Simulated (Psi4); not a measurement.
# GaH3 (SMILES [GaH3]) at HF/3-21G

Aim: the vertical singlet–triplet gap of GaH3 at HF/3-21G, from 2 runs. The job is set up through a Python script.

The calculation is run with Psi4 1.11.

2 further runs of the same task are left out: 2 set aside as unsound or not needed.

## Step 1: The system as given

GaH3: 4 atoms, total charge 0, spin state singlet. SMILES: `[GaH3]`. The shape is that of a PBE0-D4/def2-TZVP optimisation.

Bond lengths: Ga1–H2 1.568 Å, Ga1–H3 1.568 Å, Ga1–H4 1.568 Å. Angles: H2–Ga1–H3 120.0°, H2–Ga1–H4 120.0°, H3–Ga1–H4 120.0°.

## Step 2: A single-point energy at HF/3-21G

Input file run.py:

```python
import psi4

psi4.set_memory(2200000000)
psi4.set_num_threads(1)
psi4.set_output_file('output.dat', False)

geom = psi4.geometry("""
0 1
Ga     0.02532233    -0.02815692    -0.00869274
H      2.36669300     0.64968784     1.67750988
H     -1.04331779    -2.79263727    -0.01833034
H     -1.24419568     2.05734483    -1.68884824
units bohr
symmetry c1
no_reorient
no_com
""")

options = {'basis': '3-21G', 'puream': True, 'e_convergence': 1e-09, 'd_convergence': 1e-08, 'scf_type': 'pk'}
psi4.set_options(options)

result, w = psi4.energy('hf', return_wfn=True)
print(f'hf energy: {result:.10f} Eh')
for k, v in sorted(psi4.core.scalar_variables().items()):
    print(f'{k:45s} {v:18.10f}')
```

Run with:

```sh
python run.py
```

output.dat, cut to the lines that bear on the results:

```text
[...]
  Running in c1 symmetry.
[...]
  Nuclear repulsion =   31.962558418829840
[...]
  Multiplicity = 1
[...]
  Nalpha       = 17
  Nbeta        = 17
[...]
    Number of basis functions: 28
[...]
   @RHF iter   1: -1915.15135200648706   -4.28020e+00   2.38186e-02 ADIIS/DIIS
[...]
   @RHF iter   8: -1915.52383956839844   -5.22959e-12   4.04165e-09 DIIS
[...]
    Orbital Energies [Eh]
    ---------------------
    Doubly Occupied:
       1A   -376.411612     2A    -47.944993     3A    -42.204221
       4A    -42.202423     5A    -42.202423     6A     -6.339297
       7A     -4.417002     8A     -4.411796     9A     -4.411796
      10A     -1.098575    11A     -1.096045    12A     -1.096045
      13A     -1.090149    14A     -1.090148    15A     -0.593196
      16A     -0.422892    17A     -0.422881
[...]
  @RHF Final Energy: -1915.52383956839844
   => Energetics <=
    Nuclear Repulsion Energy =             31.9625584188298397
    One-Electron Energy =               -2740.0618095708246074
    Two-Electron Energy =                 792.5754115835962921
    Total Energy =                      -1915.5238395683986710
[...]
 Multipole Moments:
 ------------------------------------------------------------------------------------
     Multipole            Electronic (a.u.)      Nuclear  (a.u.)        Total (a.u.)
 ------------------------------------------------------------------------------------
 L = 1.  Multiply by 2.5417464519 to convert [e a0] to [Debye]
 Dipole X            :         -0.8653266            0.8641718           -0.0011548
 Dipole Y            :          0.9588732           -0.9584691            0.0004040
 Dipole Z            :          0.3004053           -0.2991436            0.0012616
 Magnitude           :                                                    0.0017574
[...]
```

On the terminal:

```text
hf energy: -1915.5238395684 Eh
CURRENT ENERGY                                  -1915.5238395684
CURRENT REFERENCE ENERGY                        -1915.5238395684
DD SOLVATION ENERGY                                 0.0000000000
HF KINETIC ENERGY                                1916.8324701415
HF POTENTIAL ENERGY                             -3832.3563097099
HF TOTAL ENERGY                                 -1915.5238395684
HF VIRIAL RATIO                                     1.9993172953
NUCLEAR REPULSION ENERGY                           31.9625584188
ONE-ELECTRON ENERGY                             -2740.0618095708
PCM POLARIZATION ENERGY                             0.0000000000
PE ENERGY                                           0.0000000000
SCF ITERATION ENERGY                            -1915.5238395684
SCF ITERATIONS                                      8.0000000000
SCF TOTAL ENERGY                                -1915.5238395684
TWO-ELECTRON ENERGY                               792.5754115836
```

Run time: 3.9 s. Hardware: 1 thread of Intel Xeon Platinum 8175M at 2.50GHz (Skylake/Cascade Lake), shared host; peak memory 0.19 GiB.

## Step 3: The triplet at the same level

Input file gah3.xyz:

```xyz
4
GaH3
Ga     0.013400    -0.014900    -0.004600
H      1.252400     0.343800     0.887700
H     -0.552100    -1.477800    -0.009700
H     -0.658400     1.088700    -0.893700
```

Input file run.py:

```python
import psi4

psi4.set_memory('2200 MB')
psi4.set_num_threads(1)
psi4.core.set_output_file('output.dat', False)

with open('gah3.xyz') as f:
    atoms = ''.join(f.readlines()[2:])
m = psi4.geometry('0 3\n' + atoms + 'symmetry c1')

psi4.set_options({
    'basis': '3-21G',
    'reference': 'uhf',
    'puream': True,
    'e_convergence': 1e-09,
    'd_convergence': 1e-08,
    'scf_type': 'pk',
    'maxiter': 100,
})

E, wfn = psi4.energy("hf", molecule=m, return_wfn=True)
psi4.oeprop(wfn, "MAYER_INDICES", "LOWDIN_CHARGES", "MULLIKEN_CHARGES")
print('E =', round(E, 9))
```

Run with:

```sh
python run.py
```

output.dat, cut to the lines that bear on the results:

```text
[...]
  Running in c1 symmetry.
[...]
  Nuclear repulsion =   31.962558411197463
[...]
  Multiplicity = 3
[...]
  Nalpha       = 18
  Nbeta        = 16
[...]
    Number of basis functions: 28
[...]
   @UHF iter   1: -1914.91176652746481   -4.04061e+00   2.39132e-02 ADIIS/DIIS
[...]
   @UHF iter  21: -1915.33872135554998   -1.09139e-11   8.24963e-09 DIIS
[...]
   @S^2 Observed:                2.005721262E+00
[...]
  @UHF Final Energy: -1915.33872135554998
   => Energetics <=
    Nuclear Repulsion Energy =             31.9625584111974632
    One-Electron Energy =               -2739.3487077783756831
    Two-Electron Energy =                 792.0474280116283126
    Total Energy =                      -1915.3387213555502058
  UHF NO Occupations:
  HONO-2 :   16  A 1.9973217
  HONO-1 :   17  A 1.0000000
[...]
 Multipole Moments:
 ------------------------------------------------------------------------------------
     Multipole            Electronic (a.u.)      Nuclear  (a.u.)        Total (a.u.)
 ------------------------------------------------------------------------------------
 L = 1.  Multiply by 2.5417464519 to convert [e a0] to [Debye]
 Dipole X            :          0.8056075            0.0016826            0.8072901
 Dipole Y            :          0.2335589           -0.0005938            0.2329650
 Dipole Z            :          0.5807786           -0.0018805            0.5788981
 Magnitude           :                                                    1.0203494
[...]
  Mulliken Charges: (a.u.)
   Center  Symbol    Alpha    Beta     Spin     Total
       1    GA    16.05777 14.87485  1.18292  0.06737
       2     H     0.82443  0.05579  0.76864  0.11979
       3     H     0.55886  0.53473  0.02413 -0.09360
       4     H     0.55894  0.53463  0.02431 -0.09356
   Total alpha = 18.00000, Total beta = 16.00000, Total charge = -0.00000
  Lowdin Charges: (a.u.)
   Center  Symbol    Alpha    Beta     Spin     Total
       1    GA    16.20221 14.92607  1.27615 -0.12828
       2     H     0.72798  0.07631  0.65168  0.19571
[...]
```

The script printed:

```text
E = -1915.338721356
```

It took 2.9 s on 1 thread of Intel Xeon Platinum 8175M at 2.50GHz (Skylake/Cascade Lake), shared host; peak memory 0.19 GiB.

## Step 4: Outcome

At HF/3-21G:

| quantity | value |
| --- | --- |
| singlet: total energy | -1915.52384 Eh |
| singlet: dipole moment | 0.00 D |
| singlet: HOMO energy | -11.51 eV |
| singlet: LUMO energy | 0.84 eV |
| singlet: HOMO–LUMO gap | 12.35 eV |
| triplet: total energy | -1915.33872 Eh |
| triplet: dipole moment | 2.59 D |
| triplet: HOMO energy (highest over α and β) | -5.87 eV |
| triplet: LUMO energy (lowest over α and β) | -3.40 eV |
| triplet: ⟨S²⟩ | 2.006 |
| vertical energy of the triplet above the singlet | 5.037 eV |

At this shape the triplet lies 5.04 eV (116 kcal/mol) above the singlet.
